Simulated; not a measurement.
# HgTe: how the settings move a single-point run

How sensitive is a single-point run of HgTe to its settings? A reference run comes first, then six runs with altered input.

Computed with an electronic-structure code (reference: DFT, PBE, plane waves, PAW, unless a step's input says otherwise).

8 further runs of the same task are left out: 1 for a known fault of the program, 7 that didn't finish.

**1. The structure to begin with**

It takes space group F-43m (No. 216, cubic). The conventional cell has a = 6.578 Å, b = 6.578 Å, c = 6.578 Å, α = 90.00°, β = 90.00°, γ = 90.00°. Around Hg (site symmetry -43m) lie 4 Te at 2.85 Å. Around Te (site symmetry -43m) lie 4 Hg at 2.85 Å.

As a file:

```cif
data_structure
_symmetry_space_group_name_H-M 'P 1'
_symmetry_Int_Tables_number 1
_cell_length_a 4.6516
_cell_length_b 4.6516
_cell_length_c 4.6516
_cell_angle_alpha 60.000
_cell_angle_beta 60.000
_cell_angle_gamma 60.000
_cell_volume 71.17
loop_
_atom_site_label
_atom_site_type_symbol
_atom_site_fract_x
_atom_site_fract_y
_atom_site_fract_z
_atom_site_occupancy
Hg1 Hg 0.00000 0.00000 0.00000 1
Te1 Te 0.25000 0.25000 0.25000 1
```

**2. Reference**

File input.yaml:

```yaml
crystal:
  lattice:
    - [0.0, 3.2891578878, 3.2891578878]
    - [3.2891578878, 0.0, 3.2891578878]
    - [3.2891578878, 3.2891578878, 0.0]
  atoms:
    - { symbol: Hg, position: [0.0, 0.0, 0.0] }
    - { symbol: Te, position: [0.25, 0.25, 0.25] }
kpoints:
  mp_grid: { grid: [4, 4, 4] }
hamiltonian:
  xc: pbe
scf:
  occupations: { method: fermi_dirac, width: 0.02 }
  n_extra_bands: 4
output:
  forces: true
  stress: true
  eigenvalues: true
```

Command:

```
$ dft run input.yaml --threads 4 --pin off --max-ram 3686MiB --backend cpu --events-out ev --progress --plain --runs-dir out
```

Log (excerpt; [...] marks lines left out):

```text
Warning: RAYON_NUM_THREADS=4 ignored (pool sized by the plan → 4); use --threads N
scf.n_extra_bands = 4 over 18 filled bands (N_el = 36.0): the run solves 22 bands
[...]
Pseudopotentials: kind: paw
Pseudopotential: Hg, paw, valence charge 20, recommended cutoff 420 eV (normal), Hg.paw
Pseudopotential: Te, paw, valence charge 16, recommended cutoff 420 eV (normal), Te.paw
Functional definition: PBE
[...]
Crystal: 2 atoms, lattice volume = 71.168 Å³
Basis set: ecut = 420 eV, 1411 PW (Γ), exchange–correlation on 64×64×64 points (8 copies of the dense FFT grid, shifted against one another)
Bands: 22, of which v1, the nominal top of the filled ones, is band 18 counted from 1 (17 counted from 0)
Symmetry: 24 space group operations
Space group: F-43m (ITA 216), of the structure as read, at distance tolerance 4.1e-5 Å
k-points: 8 of 64 (time reversal used)
[...]
SCF iter   1: F=—  HF=-20793.657161 eV  |F-HF|=—  |Δ(HF+E_count)|=         —  Δρ=5.76e-4  dr2=2.64e-4  ethr=1.77e-3  ⟨swp⟩=6.1  Hψ=826  notcnv=0
[...]
SCF iter   6: F=-20793.657786 eV  HF=-20793.657786 eV  |F-HF|=2.31e-9  |Δ(HF+E_count)|=   5.25e-7  Δρ=5.38e-6  dr2=1.68e-8  ethr=2.59e-10  ⟨swp⟩=3.1  Hψ=647  notcnv=0
[...]
SCF converged after 6 iterations
Free energy (F): -20793.657786 eV
[...]
E sigma→0 (E₀):  -20793.657189 eV
Entropy (-TS):   -0.001193 eV (-0.597 meV/atom)
Fermi energy:    7.948659 eV
[...]
--- Forces (eV/Å), atoms counted from 1 ---
  atom   1  Hg     0.00000000    -0.00000000    -0.00000000
  atom   2  Te    -0.00000000     0.00000000     0.00000000
[...]
--- Stress (GPa, compression-positive) ---
        1.625962      -0.000000       0.000000
       -0.000000       1.625962       0.000000
        0.000000       0.000000       1.625962
  P = ⅓ Tr σ = 1.6260 GPa (16.260 kbar)
--- Band table (eV; the first three rows and the last of 8) ---
  k-point 0: bands = ["-106.7761", "-55.2332", "-55.2332", "-55.2332", "-28.6071", "-28.6071", "-28.6071", "-28.6010", "-28.6010", "-3.6814", "0.8551", "0.8551", "0.8551", "1.3197", "1.3197", "7.0805", "7.9348", "7.9348", "7.9348", "12.2537", "12.2537", "12.2537"]
[...]
```

Run time: 1.5 s. Hardware: 4 threads of an x86-64 CPU, shared host; peak memory 0.38 GiB.

**3. Changed: mp_grid.shift [0, 0, 0.5]**

input.yaml: that of step 2 with these lines changed.

```diff
@@ -9,3 +9,3 @@
 kpoints:
-  mp_grid: { grid: [4, 4, 4] }
+  mp_grid: { grid: [4, 4, 4], shift: [0, 0, 0.5] }
 hamiltonian:
```

Command:

```
$ dft run input.yaml --threads 4 --pin off --max-ram 3686MiB --backend cpu --events-out ev --progress --plain --runs-dir out
```

Log (excerpt; [...] marks lines left out):

```text
Warning: crystal.symmetry: narrowed to the stabiliser of the k-point mesh — unitary ops 24 → 6; excluded 18 operations that carry a point of the 4×4×4 mesh (shift [0, 0, 0.5]) off the mesh (the run samples exactly the mesh kpoints.mp_grid names, as under crystal.symmetry.detect: false, [...]
Warning: RAYON_NUM_THREADS=4 ignored (pool sized by the plan → 4); use --threads N
scf.n_extra_bands = 4 over 18 filled bands (N_el = 36.0): the run solves 22 bands
[...]
Pseudopotentials: kind: paw
Pseudopotential: Hg, paw, valence charge 20, recommended cutoff 420 eV (normal), Hg.paw
Pseudopotential: Te, paw, valence charge 16, recommended cutoff 420 eV (normal), Te.paw
Functional definition: PBE
[...]
Crystal: 2 atoms, lattice volume = 71.168 Å³
Basis set: ecut = 420 eV, 1411 PW (Γ), exchange–correlation on 64×64×64 points (8 copies of the dense FFT grid, shifted against one another)
Bands: 22, of which v1, the nominal top of the filled ones, is band 18 counted from 1 (17 counted from 0)
Symmetry: 6 space group operations
k-points: 10 of 64 (time reversal used)
[...]
SCF iter   1: F=—  HF=-20793.738131 eV  |F-HF|=—  |Δ(HF+E_count)|=         —  Δρ=1.85e-3  dr2=3.66e-3  ethr=1.77e-3  ⟨swp⟩=6.1  Hψ=1049  notcnv=0
[...]
SCF iter   6: F=-20793.737893 eV  HF=-20793.737893 eV  |F-HF|=4.50e-8  |Δ(HF+E_count)|=   1.48e-6  Δρ=4.85e-6  dr2=1.79e-8  ethr=2.78e-10  ⟨swp⟩=7.4  Hψ=985  notcnv=0
[...]
SCF converged after 6 iterations
Free energy (F): -20793.737893 eV
[...]
E sigma→0 (E₀):  -20793.737893 eV
Fermi energy:    8.139285 eV
[...]
--- Forces (eV/Å), atoms counted from 1 ---
  atom   1  Hg    -0.03741236    -0.03741236     0.03741236
  atom   2  Te     0.03742622     0.03742622    -0.03742622
[...]
--- Stress (GPa, compression-positive) ---
        1.228593      -0.283009       0.283009
       -0.283009       1.228593       0.283009
        0.283009       0.283009       1.228593
  P = ⅓ Tr σ = 1.2286 GPa (12.286 kbar)
--- Band table (eV; the first three rows and the last of 10) ---
  k-point 0: bands = ["-106.7770", "-55.2401", "-55.2305", "-55.2305", "-28.6827", "-28.6711", "-28.6711", "-28.6502", "-28.6502", "-3.6428", "0.8741", "0.8741", "0.8753", "1.3182", "1.3182", "6.0646", "7.7609", "7.7609", "8.5038", "12.1346", "12.4624", "12.4624"]
[...]
```

Wall time 1.7 s (4 threads of an x86-64 CPU, shared host); peak memory 0.38 GiB.

Changing the k-point mesh moves the energy by -40.1 meV/atom, and the pressure goes from 1.6 to 1.2 GPa, a gap of 0.74 eV opens on the mesh and the largest force goes from 0.00 to 0.06 eV/Å. Sampling errors of the energy have no fixed sign. A gap read on a mesh depends on which points the mesh holds, and a coarse mesh shifts the density too.

**4. Changed: occupations.method gaussian, occupations.width 0.05**

input.yaml: that of step 2 with these lines changed.

```diff
@@ -13,3 +13,3 @@
 scf:
-  occupations: { method: fermi_dirac, width: 0.02 }
+  occupations: { method: gaussian, width: 0.05 }
   n_extra_bands: 4
```

Command:

```
$ dft run input.yaml --threads 4 --pin off --max-ram 3686MiB --backend cpu --events-out ev --progress --plain --runs-dir out
```

Log (excerpt; [...] marks lines left out):

```text
Warning: RAYON_NUM_THREADS=4 ignored (pool sized by the plan → 4); use --threads N
scf.n_extra_bands = 4 over 18 filled bands (N_el = 36.0): the run solves 22 bands
[...]
Pseudopotentials: kind: paw
Pseudopotential: Hg, paw, valence charge 20, recommended cutoff 420 eV (normal), Hg.paw
Pseudopotential: Te, paw, valence charge 16, recommended cutoff 420 eV (normal), Te.paw
Functional definition: PBE
[...]
Crystal: 2 atoms, lattice volume = 71.168 Å³
Basis set: ecut = 420 eV, 1411 PW (Γ), exchange–correlation on 64×64×64 points (8 copies of the dense FFT grid, shifted against one another)
Bands: 22, of which v1, the nominal top of the filled ones, is band 18 counted from 1 (17 counted from 0)
Symmetry: 24 space group operations
Space group: F-43m (ITA 216), of the structure as read, at distance tolerance 4.1e-5 Å
k-points: 8 of 64 (time reversal used)
[...]
SCF iter   1: F=—  HF=-20793.657172 eV  |F-HF|=—  |Δ(HF+E_count)|=         —  Δρ=5.76e-4  dr2=2.64e-4  ethr=1.77e-3  ⟨swp⟩=6.0  Hψ=825  notcnv=0
[...]
SCF iter   6: F=-20793.657797 eV  HF=-20793.657797 eV  |F-HF|=2.31e-9  |Δ(HF+E_count)|=   5.26e-7  Δρ=5.38e-6  dr2=1.68e-8  ethr=2.59e-10  ⟨swp⟩=3.5  Hψ=691  notcnv=0
[...]
SCF converged after 6 iterations
Free energy (F): -20793.657797 eV
[...]
E sigma→0 (E₀):  -20793.657195 eV
Entropy (-TS):   -0.001205 eV (-0.603 meV/atom)
Fermi energy:    7.950024 eV
[...]
--- Forces (eV/Å), atoms counted from 1 ---
  atom   1  Hg     0.00000000    -0.00000000    -0.00000000
  atom   2  Te    -0.00000000     0.00000000    -0.00000000
[...]
--- Stress (GPa, compression-positive) ---
        1.625962      -0.000000      -0.000000
       -0.000000       1.625962       0.000000
       -0.000000       0.000000       1.625962
  P = ⅓ Tr σ = 1.6260 GPa (16.260 kbar)
--- Band table (eV; the first three rows and the last of 8) ---
[... band rows left out ...]
[...]
```

Wall time 1.6 s (4 threads of an x86-64 CPU, shared host); peak memory 0.37 GiB.

Changing the smearing leaves the energy as it was (0.0 meV/atom).

**5. Changing settings: mixing.ndim 1**

input.yaml: that of step 2 with these lines changed.

```diff
@@ -15,2 +15,4 @@
   n_extra_bands: 4
+  mixing: { ndim: 1 }
+  max_iter: 96
 output:
```

Command:

```
$ dft run input.yaml --threads 4 --pin off --max-ram 3686MiB --backend cpu --events-out ev --progress --plain --runs-dir out
```

Log (excerpt; [...] marks lines left out):

```text
Warning: RAYON_NUM_THREADS=4 ignored (pool sized by the plan → 4); use --threads N
scf.n_extra_bands = 4 over 18 filled bands (N_el = 36.0): the run solves 22 bands
[...]
Pseudopotentials: kind: paw
Pseudopotential: Hg, paw, valence charge 20, recommended cutoff 420 eV (normal), Hg.paw
Pseudopotential: Te, paw, valence charge 16, recommended cutoff 420 eV (normal), Te.paw
Functional definition: PBE
[...]
Crystal: 2 atoms, lattice volume = 71.168 Å³
Basis set: ecut = 420 eV, 1411 PW (Γ), exchange–correlation on 64×64×64 points (8 copies of the dense FFT grid, shifted against one another)
Bands: 22, of which v1, the nominal top of the filled ones, is band 18 counted from 1 (17 counted from 0)
Symmetry: 24 space group operations
Space group: F-43m (ITA 216), of the structure as read, at distance tolerance 4.1e-5 Å
k-points: 8 of 64 (time reversal used)
[...]
SCF iter   1: F=—  HF=-20793.657161 eV  |F-HF|=—  |Δ(HF+E_count)|=         —  Δρ=5.76e-4  dr2=2.64e-4  ethr=1.77e-3  ⟨swp⟩=6.1  Hψ=826  notcnv=0
[...]
SCF iter  15: F=-20793.657786 eV  HF=-20793.657786 eV  |F-HF|=3.19e-8  |Δ(HF+E_count)|=   2.96e-8  Δρ=2.27e-6  dr2=8.92e-9  ethr=4.16e-11  ⟨swp⟩=2.0  Hψ=471  notcnv=0
[...]
SCF converged after 15 iterations
Free energy (F): -20793.657786 eV
[...]
E sigma→0 (E₀):  -20793.657189 eV
Entropy (-TS):   -0.001193 eV (-0.597 meV/atom)
Fermi energy:    7.948720 eV
[...]
--- Forces (eV/Å), atoms counted from 1 ---
  atom   1  Hg     0.00000000    -0.00000000    -0.00000000
  atom   2  Te    -0.00000000     0.00000000     0.00000000
[...]
--- Stress (GPa, compression-positive) ---
        1.625925       0.000000       0.000000
       -0.000000       1.625925       0.000000
        0.000000       0.000000       1.625925
  P = ⅓ Tr σ = 1.6259 GPa (16.259 kbar)
--- Band table (eV; the first three rows and the last of 8) ---
[... band rows left out ...]
[...]
```

Wall time 2.3 s (4 threads of an x86-64 CPU, shared host); peak memory 0.37 GiB.

The changed mixing doesn't alter the result here (within 0.5 meV/atom). Cost: 15 SCF cycles against 6, 2.3 s against 1.5 s.

**6. Changing settings: mp_grid.shift [0.5, 0.5, 0.5]**

input.yaml: that of step 2 with these lines changed.

```diff
@@ -9,3 +9,3 @@
 kpoints:
-  mp_grid: { grid: [4, 4, 4] }
+  mp_grid: { grid: [4, 4, 4], shift: [0.5, 0.5, 0.5] }
 hamiltonian:
```

Command:

```
$ dft run input.yaml --threads 4 --pin off --max-ram 3686MiB --backend cpu --events-out ev --progress --plain --runs-dir out
```

Log (excerpt; [...] marks lines left out):

```text
Warning: crystal.symmetry: narrowed to the stabiliser of the k-point mesh — unitary ops 24 → 6; excluded 18 operations that carry a point of the 4×4×4 mesh (shift [0.5, 0.5, 0.5]) off the mesh (the run samples exactly the mesh kpoints.mp_grid names, as under crystal.symmetry.detect: [...]
Warning: RAYON_NUM_THREADS=4 ignored (pool sized by the plan → 4); use --threads N
scf.n_extra_bands = 4 over 18 filled bands (N_el = 36.0): the run solves 22 bands
[...]
Pseudopotentials: kind: paw
Pseudopotential: Hg, paw, valence charge 20, recommended cutoff 420 eV (normal), Hg.paw
Pseudopotential: Te, paw, valence charge 16, recommended cutoff 420 eV (normal), Te.paw
Functional definition: PBE
[...]
Crystal: 2 atoms, lattice volume = 71.168 Å³
Basis set: ecut = 420 eV, 1411 PW (Γ), exchange–correlation on 64×64×64 points (8 copies of the dense FFT grid, shifted against one another)
Bands: 22, of which v1, the nominal top of the filled ones, is band 18 counted from 1 (17 counted from 0)
Symmetry: 6 space group operations
k-points: 10 of 64 (time reversal used)
[...]
SCF iter   1: F=—  HF=-20793.738199 eV  |F-HF|=—  |Δ(HF+E_count)|=         —  Δρ=1.85e-3  dr2=3.64e-3  ethr=1.77e-3  ⟨swp⟩=6.1  Hψ=1051  notcnv=0
[...]
SCF iter   6: F=-20793.737893 eV  HF=-20793.737893 eV  |F-HF|=4.50e-8  |Δ(HF+E_count)|=   1.47e-6  Δρ=4.83e-6  dr2=1.77e-8  ethr=2.78e-10  ⟨swp⟩=7.3  Hψ=985  notcnv=0
[...]
SCF converged after 6 iterations
Free energy (F): -20793.737893 eV
[...]
E sigma→0 (E₀):  -20793.737893 eV
Fermi energy:    8.139284 eV
[...]
--- Forces (eV/Å), atoms counted from 1 ---
  atom   1  Hg     0.03741250     0.03741250     0.03741250
  atom   2  Te    -0.03742608    -0.03742608    -0.03742608
[...]
--- Stress (GPa, compression-positive) ---
        1.228594      -0.283008      -0.283008
       -0.283008       1.228594      -0.283008
       -0.283008      -0.283008       1.228594
  P = ⅓ Tr σ = 1.2286 GPa (12.286 kbar)
--- Band table (eV; the first three rows and the last of 10) ---
  k-point 0: bands = ["-106.7770", "-55.2401", "-55.2305", "-55.2305", "-28.6827", "-28.6711", "-28.6711", "-28.6502", "-28.6502", "-3.6428", "0.8741", "0.8741", "0.8753", "1.3182", "1.3182", "6.0646", "7.7609", "7.7609", "8.5038", "12.1346", "12.4624", "12.4624"]
[...]
```

Wall time 1.7 s (4 threads of an x86-64 CPU, shared host); peak memory 0.37 GiB.

Changing the k-point mesh moves the energy by -40.1 meV/atom, and the pressure goes from 1.6 to 1.2 GPa, a gap of 0.74 eV opens on the mesh and the largest force goes from 0.00 to 0.06 eV/Å. The energy is not variational in the mesh, so the sign tells nothing. A gap read on a mesh depends on which points the mesh holds, and a coarse mesh shifts the density too.

**7. Variant: accuracy high**

input.yaml: that of step 2 with these lines changed.

```diff
@@ -19 +19,2 @@
   eigenvalues: true
+accuracy: high
```

Command:

```
$ dft run input.yaml --threads 4 --pin off --max-ram 3686MiB --backend cpu --events-out ev --progress --plain --runs-dir out
```

Log (excerpt; [...] marks lines left out):

```text
Warning: RAYON_NUM_THREADS=4 ignored (pool sized by the plan → 4); use --threads N
scf.n_extra_bands = 4 over 18 filled bands (N_el = 36.0): the run solves 22 bands
[...]
Pseudopotentials: kind: paw
Pseudopotential: Hg, paw, valence charge 20, recommended cutoff 420 eV (normal), Hg.paw
Pseudopotential: Te, paw, valence charge 16, recommended cutoff 420 eV (normal), Te.paw
Functional definition: PBE
[...]
Crystal: 2 atoms, lattice volume = 71.168 Å³
Basis set: ecut = 420 eV, 1411 PW (Γ), exchange–correlation on 72×72×72 points (8 copies of the dense FFT grid, shifted against one another)
Bands: 22, of which v1, the nominal top of the filled ones, is band 18 counted from 1 (17 counted from 0)
Symmetry: 24 space group operations
Space group: F-43m (ITA 216), of the structure as read, at distance tolerance 4.1e-5 Å
k-points: 8 of 64 (time reversal used)
[...]
SCF iter   1: F=—  HF=-20793.657126 eV  |F-HF|=—  |Δ(HF+E_count)|=         —  Δρ=5.77e-4  dr2=2.64e-4  ethr=1.77e-3  ⟨swp⟩=6.1  Hψ=825  notcnv=0
[...]
SCF iter   8: F=-20793.657786 eV  HF=-20793.657786 eV  |F-HF|=1.09e-11  |Δ(HF+E_count)|=    0.00e0  Δρ=1.26e-7  dr2=8.17e-12  ethr=1.00e-12  ⟨swp⟩=5.0  Hψ=622  notcnv=0
[...]
SCF converged after 8 iterations
Free energy (F): -20793.657786 eV
[...]
E sigma→0 (E₀):  -20793.657189 eV
Entropy (-TS):   -0.001193 eV (-0.597 meV/atom)
Fermi energy:    7.948680 eV
[...]
--- Forces (eV/Å), atoms counted from 1 ---
  atom   1  Hg     0.00000000    -0.00000000     0.00000000
  atom   2  Te    -0.00000000     0.00000000     0.00000000
[...]
--- Stress (GPa, compression-positive) ---
        1.625961      -0.000000      -0.000000
       -0.000000       1.625961       0.000000
       -0.000000       0.000000       1.625961
  P = ⅓ Tr σ = 1.6260 GPa (16.260 kbar)
--- Band table (eV; the first three rows and the last of 8) ---
[... band rows left out ...]
[...]
```

Run time: 1.7 s. Hardware: 4 threads of an x86-64 CPU, shared host; peak memory 0.38 GiB.

The changed input (accuracy level) leaves the energy the same to the digits printed.

**8. Changing settings: symmetry.detect false**

input.yaml: that of step 2 with these lines changed.

```diff
@@ -8,2 +8,3 @@
     - { symbol: Te, position: [0.25, 0.25, 0.25] }
+  symmetry: { detect: false }
 kpoints:
```

Command:

```
$ dft run input.yaml --threads 4 --pin off --max-ram 3686MiB --backend cpu --events-out ev --progress --plain --runs-dir out
```

Log (excerpt; [...] marks lines left out):

```text
Warning: RAYON_NUM_THREADS=4 ignored (pool sized by the plan → 4); use --threads N
scf.n_extra_bands = 4 over 18 filled bands (N_el = 36.0): the run solves 22 bands
[...]
Pseudopotentials: kind: paw
Pseudopotential: Hg, paw, valence charge 20, recommended cutoff 420 eV (normal), Hg.paw
Pseudopotential: Te, paw, valence charge 16, recommended cutoff 420 eV (normal), Te.paw
Functional definition: PBE
[...]
Crystal: 2 atoms, lattice volume = 71.168 Å³
Basis set: ecut = 420 eV, 1411 PW (Γ), exchange–correlation on 64×64×64 points (8 copies of the dense FFT grid, shifted against one another)
Bands: 22, of which v1, the nominal top of the filled ones, is band 18 counted from 1 (17 counted from 0)
Symmetry: 1 space group operations
k-points: 36 of 64 (time reversal used)
[...]
SCF iter   1: F=—  HF=-20793.657165 eV  |F-HF|=—  |Δ(HF+E_count)|=         —  Δρ=5.77e-4  dr2=2.65e-4  ethr=1.77e-3  ⟨swp⟩=6.1  Hψ=3732  notcnv=0
[...]
SCF iter   6: F=-20793.657786 eV  HF=-20793.657786 eV  |F-HF|=2.18e-9  |Δ(HF+E_count)|=   5.21e-7  Δρ=5.40e-6  dr2=1.69e-8  ethr=2.65e-10  ⟨swp⟩=3.1  Hψ=2889  notcnv=0
[...]
SCF converged after 6 iterations
Free energy (F): -20793.657786 eV
[...]
E sigma→0 (E₀):  -20793.657189 eV
Entropy (-TS):   -0.001193 eV (-0.597 meV/atom)
Fermi energy:    7.948661 eV
[...]
--- Forces (eV/Å), atoms counted from 1 ---
  atom   1  Hg    -0.00000211     0.00000073    -0.00000288
  atom   2  Te    -0.00000070     0.00000066    -0.00000057
[...]
--- Stress (GPa, compression-positive) ---
        1.625962      -0.000002      -0.000002
       -0.000002       1.625962       0.000001
       -0.000002       0.000001       1.625962
  P = ⅓ Tr σ = 1.6260 GPa (16.260 kbar)
--- Band table (eV; the first three rows and the last of 36) ---
  k-point 0: bands = ["-106.7761", "-55.2332", "-55.2332", "-55.2332", "-28.6071", "-28.6071", "-28.6071", "-28.6010", "-28.6010", "-3.6814", "0.8551", "0.8551", "0.8551", "1.3197", "1.3197", "7.0805", "7.9348", "7.9348", "7.9348", "12.2537", "12.2537", "12.2537"]
[...]
```

It took 3.4 s on 4 threads of an x86-64 CPU, shared host; peak memory 0.43 GiB.

Energy and cycle count are those of the reference, so the change (use of symmetry) left the result and the number of cycles as they were. Cost: 3.4 s against 1.5 s.

**9. Comparison**

| run | ending | energy change | pressure (GPa) | gap (eV) | force (eV/Å) | cycles | time |
| --- | --- | --- | --- | --- | --- | --- | --- |
| reference | converged | 0 | 1.6 | 0.00 | 0.00 | 6 | 1.5 s |
| 1: mp_grid.shift [0, 0, 0.5] | converged | -40.1 meV/atom | 1.2 | 0.74 | 0.06 | 6 | 1.7 s |
| 2: occupations.method gaussian, occupations.width 0.05 | converged | 0.0 meV/atom (σ→0) | 1.6 | 0.00 | 0.00 | 6 | 1.6 s |
| 3: mixing.ndim 1 | converged | 0.0 meV/atom | 1.6 | 0.00 | 0.00 | 15 | 2.3 s |
| 4: mp_grid.shift [0.5, 0.5, 0.5] | converged | -40.1 meV/atom | 1.2 | 0.74 | 0.06 | 6 | 1.7 s |
| 5: accuracy high | converged | 0.0 meV/atom | 1.6 | 0.00 | 0.00 | 8 | 1.7 s |
| 6: symmetry.detect false | converged | 0.0 meV/atom | 1.6 | 0.00 | 0.00 | 6 | 3.4 s |

Residual by cycle in the longest SCF loop of each run; runs are numbered as in the table. The quantity is the density residual dr2, in eV.

| cycle | reference | run 1 | run 2 | run 3 | run 4 | run 5 | run 6 |
| --- | --- | --- | --- | --- | --- | --- | --- |
| 1 | 2.6e-4 | 0.00366 | 2.6e-4 | 2.6e-4 | 0.00364 | 2.6e-4 | 2.6e-4 |
| 2 | 7.6e-5 | 4.1e-4 | 7.6e-5 | 5.5e-5 | 4.1e-4 | 7.5e-5 | 7.5e-5 |
| 4 | 5.8e-7 | 3.6e-6 | 5.8e-7 | 6.4e-6 | 3.5e-6 | 5.9e-7 | 6.0e-7 |
| 5 | 9.3e-8 | 3.1e-7 | 9.3e-8 | 2.7e-6 | 3.0e-7 | 9.4e-8 | 9.5e-8 |
| 6 | 1.7e-8 | 1.8e-8 | 1.7e-8 | 1.3e-6 | 1.8e-8 | 1.7e-8 | 1.7e-8 |
| 7 | - | - | - | 6.9e-7 | - | 1.4e-10 | - |
| 9 | - | - | - | 2.1e-7 | - | - | - |
| 10 | - | - | - | 1.2e-7 | - | - | - |
| 11 | - | - | - | 7.2e-8 | - | - | - |
| 12 | - | - | - | 4.2e-8 | - | - | - |
| 14 | - | - | - | 1.5e-8 | - | - | - |
| 15 | - | - | - | 8.9e-9 | - | - | - |

**Reading.** The pressure spans 1.2 to 1.6 GPa over the reference and the converged variants. The gap spans 0.00 to 0.74 eV over the reference and the converged variants (gaps read on unlike meshes, which can miss the band edges). Of the variants the dearest is «symmetry.detect false» (3.4 s), the cheapest «occupations.method gaussian, occupations.width 0.05» (1.6 s), on a shared host.
